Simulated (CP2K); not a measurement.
# PM6 run of CH8AlNSi (SMILES C[SiH2][NH][AlH2])

What is the energy change on altering one bond length of CH8AlNSi at PM6? 

The results are computed with CP2K 2026.2.

2 further runs of the same task are left out: 1 that didn't finish, 1 set aside as unsound or not needed.

**1. Starting point**

The species is CH8AlNSi (12 atoms), meant as a singlet with charge 0. SMILES: `C[SiH2][NH][AlH2]`. The shape comes from GFN2-xTB, which is rough for such elements, and wasn't checked as a minimum. This is one conformer, not always the lowest.

Bond lengths: C1–Si2 1.900 Å, Si2–N3 1.755 Å, N3–Al4 1.793 Å, C1–H5 1.086 Å, C1–H6 1.087 Å, C1–H7 1.087 Å, Si2–H8 1.471 Å, Si2–H9 1.468 Å, N3–H10 1.016 Å, Al4–H11 1.542 Å, Al4–H12 1.543 Å. Some angles: C1–Si2–N3 110.3°, Si2–N3–Al4 134.8°, C1–Si2–H8 109.5°, C1–Si2–H9 111.6°, N3–Si2–H8 108.7°, N3–Si2–H9 105.1°, Si2–C1–H5 110.8°, Si2–C1–H6 111.9°, Si2–C1–H7 111.4°, Si2–N3–H10 109.4°.

**2. The energy at PM6**

Input file qs.inp:

```
&FORCE_EVAL
   METHOD Quickstep
   &DFT
      CHARGE 0
      MULTIPLICITY 1
      &QS
         METHOD PM6
         EPS_DEFAULT 1.0E-10
         &SE
            &COULOMB
               CUTOFF [angstrom] 50
               RC_RANGE [angstrom] 0
            &END COULOMB
            &EXCHANGE
               CUTOFF [angstrom] 50
               RC_RANGE [angstrom] 0
            &END EXCHANGE
         &END SE
      &END QS
      &POISSON
         PERIODIC NONE
         POISSON_SOLVER ANALYTIC
      &END POISSON
      &SCF
         SCF_GUESS ATOMIC
         EPS_SCF 1.0E-06
         MAX_SCF 40
         &OT ON
            MINIMIZER DIIS
            PRECONDITIONER FULL_ALL
         &END OT
         &OUTER_SCF
            EPS_SCF 1.0E-06
            MAX_SCF 5
         &END OUTER_SCF
      &END SCF
      &PRINT
         &MOMENTS
            PERIODIC F
            REFERENCE COM
            MAX_MOMENT 1
         &END MOMENTS
         &MO_CUBES
            NLUMO 1
            NHOMO -1
            WRITE_CUBE F
         &END MO_CUBES
         &HIRSHFELD OFF
         &END HIRSHFELD
      &END PRINT
   &END DFT
   &SUBSYS
      &CELL
         ABC [angstrom] 16.2 18.5 15.1
         PERIODIC NONE
      &END CELL
      &COORD
         C      0.125220     2.026900    -0.269960
         Si    -0.882440     0.418770    -0.172630
         N      0.045400    -0.831660     0.636710
         Al     0.713320    -2.423940     0.152460
         H     -0.426610     2.794960    -0.802940
         H      0.358270     2.419490     0.716780
         H      1.066160     1.873690    -0.791370
         H     -2.117070     0.658380     0.589540
         H     -1.167910    -0.121400    -1.507210
         H      0.257290    -0.533620     1.584880
         H      2.120400    -2.553720    -0.465770
         H     -0.092020    -3.727840     0.329510
      &END COORD
      &TOPOLOGY
         &CENTER_COORDINATES
         &END CENTER_COORDINATES
      &END TOPOLOGY
   &END SUBSYS
&END FORCE_EVAL

&GLOBAL
   PROJECT qs
   RUN_TYPE ENERGY
   PRINT_LEVEL MEDIUM
&END GLOBAL
```

On the command line:

```sh
$ OMP_NUM_THREADS=1 cp2k.psmp -i qs.inp -o qs.out
```

Standard output (excerpt; [...] marks lines left out):

```text
CP2K| version string:                                       CP2K version 2026.2
[...]
 GLOBAL| Method name                                                        CP2K
[...]
 GLOBAL| Run type                                                         ENERGY
[...]
                             - Atoms:                                         12
[...]
                             - Spherical basis functions:                     34
[...]
 Number of electrons:                                                         24
[...]
     1 OT DIIS     0.15E+00    0.0     0.31549989       -14.3917329100 -1.44E+01
[...]
     5 OT DIIS     0.15E+00    0.0     0.00000031       -19.6304078438 -2.03E-10
  *** SCF run converged in     5 steps ***
  Core-core repulsion energy [eV]:                           1267.84036418515575
  Core Hamiltonian energy [eV]:                              -849.29660365587313
  Two-electron integral energy [eV]:                        -1905.42864725782624
  Electronic energy [eV]:                                   -1802.01092728478602
  Total energy [eV]:                                         -534.17056309963039
  Atomic reference energy [eV]:                               535.15171387672478
  Heat of formation [kcal/mol]:                                22.62587621813353
[...]
 SE_DIPOLE| Moment [Debye]         -0.93746876       0.22208276      -0.98628746
 SE_DIPOLE| Derivative [a.u.]       0.00000000       0.00000000       0.00000000
 *** WARNING in qs_scf_post_se.F:140 :: Printing of MO cube files not ***
 *** implemented for Semi-Empirical method.                           ***
 ENERGY| Total FORCE_EVAL ( QS ) energy [hartree]            -19.630407843845386
[...]
```

Run time: 1.3 s. Hardware: 1 thread of Intel Xeon 6975P-C (Granite Rapids), shared host; peak memory 0.19 GiB.

**3. The distorted shape, same level**

Input file job.inp:

```
&GLOBAL
    PROJECT_NAME job
    RUN_TYPE ENERGY
    PRINT_LEVEL MEDIUM
&END
&FORCE_EVAL
    METHOD QUICKSTEP
    &DFT
        &QS
            METHOD PM6
            EPS_DEFAULT 1.0E-10
            &SE
                &COULOMB
                    CUTOFF [angstrom] 50
                    RC_RANGE [angstrom] 0
                &END
                &EXCHANGE
                    CUTOFF [angstrom] 50
                    RC_RANGE [angstrom] 0
                &END
            &END
        &END
        &POISSON
            PERIODIC NONE
            POISSON_SOLVER ANALYTIC
        &END
        &SCF
            SCF_GUESS ATOMIC
            EPS_SCF 1.0E-06
            MAX_SCF 40
            &OT
                MINIMIZER DIIS
                PRECONDITIONER FULL_ALL
            &END
            &OUTER_SCF
                EPS_SCF 1.0E-06
                MAX_SCF 5
            &END
        &END
        &PRINT
            &MOMENTS
                PERIODIC F
                REFERENCE COM
                MAX_MOMENT 1
            &END
            &MO_CUBES
                NLUMO 1
                NHOMO -1
                WRITE_CUBE F
            &END
            &HIRSHFELD OFF
            &END
        &END
    &END
    &SUBSYS
        &CELL
            ABC 16.2 18.8 15.1
            PERIODIC NONE
        &END
        &COORD
            C      0.286289     2.287681    -0.305370
            Si    -0.721371     0.679551    -0.208040
            N      0.206469    -0.570879     0.601300
            Al     0.874389    -2.163159     0.117050
            H     -0.265541     3.055741    -0.838350
            H      0.519339     2.680271     0.681370
            H      1.227229     2.134471    -0.826780
            H     -1.956001     0.919161     0.554130
            H     -1.006841     0.139381    -1.542620
            H      0.418359    -0.272839     1.549470
            H      2.281469    -2.292939    -0.501180
            H     -0.092020    -3.727840     0.329510
        &END
        &TOPOLOGY
            &CENTER_COORDINATES
            &END
        &END
    &END
&END
```

On the command line:

```sh
$ OMP_NUM_THREADS=1 cp2k.psmp -i job.inp > job.out 2>&1
```

Standard output (excerpt; [...] marks lines left out):

```text
CP2K| version string:                                       CP2K version 2026.2
[...]
 GLOBAL| Method name                                                        CP2K
[...]
 GLOBAL| Run type                                                         ENERGY
[...]
                             - Atoms:                                         12
[...]
                             - Spherical basis functions:                     34
[...]
 Number of electrons:                                                         24
[...]
     1 OT DIIS     0.15E+00    0.0     0.31109529       -14.4769230669 -1.45E+01
[...]
     5 OT DIIS     0.15E+00    0.0     0.00000033       -19.6054330961 -2.09E-10
  *** SCF run converged in     5 steps ***
  Core-core repulsion energy [eV]:                           1259.07529191237222
  Core Hamiltonian energy [eV]:                              -845.84304690568035
  Two-electron integral energy [eV]:                        -1893.44642131736896
  Electronic energy [eV]:                                   -1792.56625756436483
  Total energy [eV]:                                         -533.49096565199272
  Atomic reference energy [eV]:                               535.15171387672478
  Heat of formation [kcal/mol]:                                38.29776690749934
[...]
 SE_DIPOLE| Moment [Debye]         -1.11337873      -0.09523832      -0.92237944
 SE_DIPOLE| Derivative [a.u.]       0.00000000       0.00000000       0.00000000
 *** WARNING in qs_scf_post_se.F:140 :: Printing of MO cube files not ***
 *** implemented for Semi-Empirical method.                           ***
 ENERGY| Total FORCE_EVAL ( QS ) energy [hartree]            -19.605433096099365
[...]
```

It took 1.5 s on 1 thread of Intel Xeon 6975P-C (Granite Rapids), shared host; peak memory 0.19 GiB.

**4. Summary of results**

Level: PM6.

```
                                                           quantity          value
                                          first shape: total energy   -19.63041 Eh
                                         first shape: dipole moment         1.38 D
                                     first shape: heat of formation  22.6 kcal/mol
                                      distorted shape: total energy   -19.60543 Eh
                                     distorted shape: dipole moment         1.45 D
                                 distorted shape: heat of formation  38.3 kcal/mol
energy change with the Al4–H12 bond stretched from 1.543 to 1.851 Å       0.680 eV
```

What this shows: With the Al4–H12 bond stretched from 1.543 to 1.851 Å the energy rises by 0.68 eV (15.7 kcal/mol). The first shape isn't relaxed at this level, so the change isn't measured from a minimum.
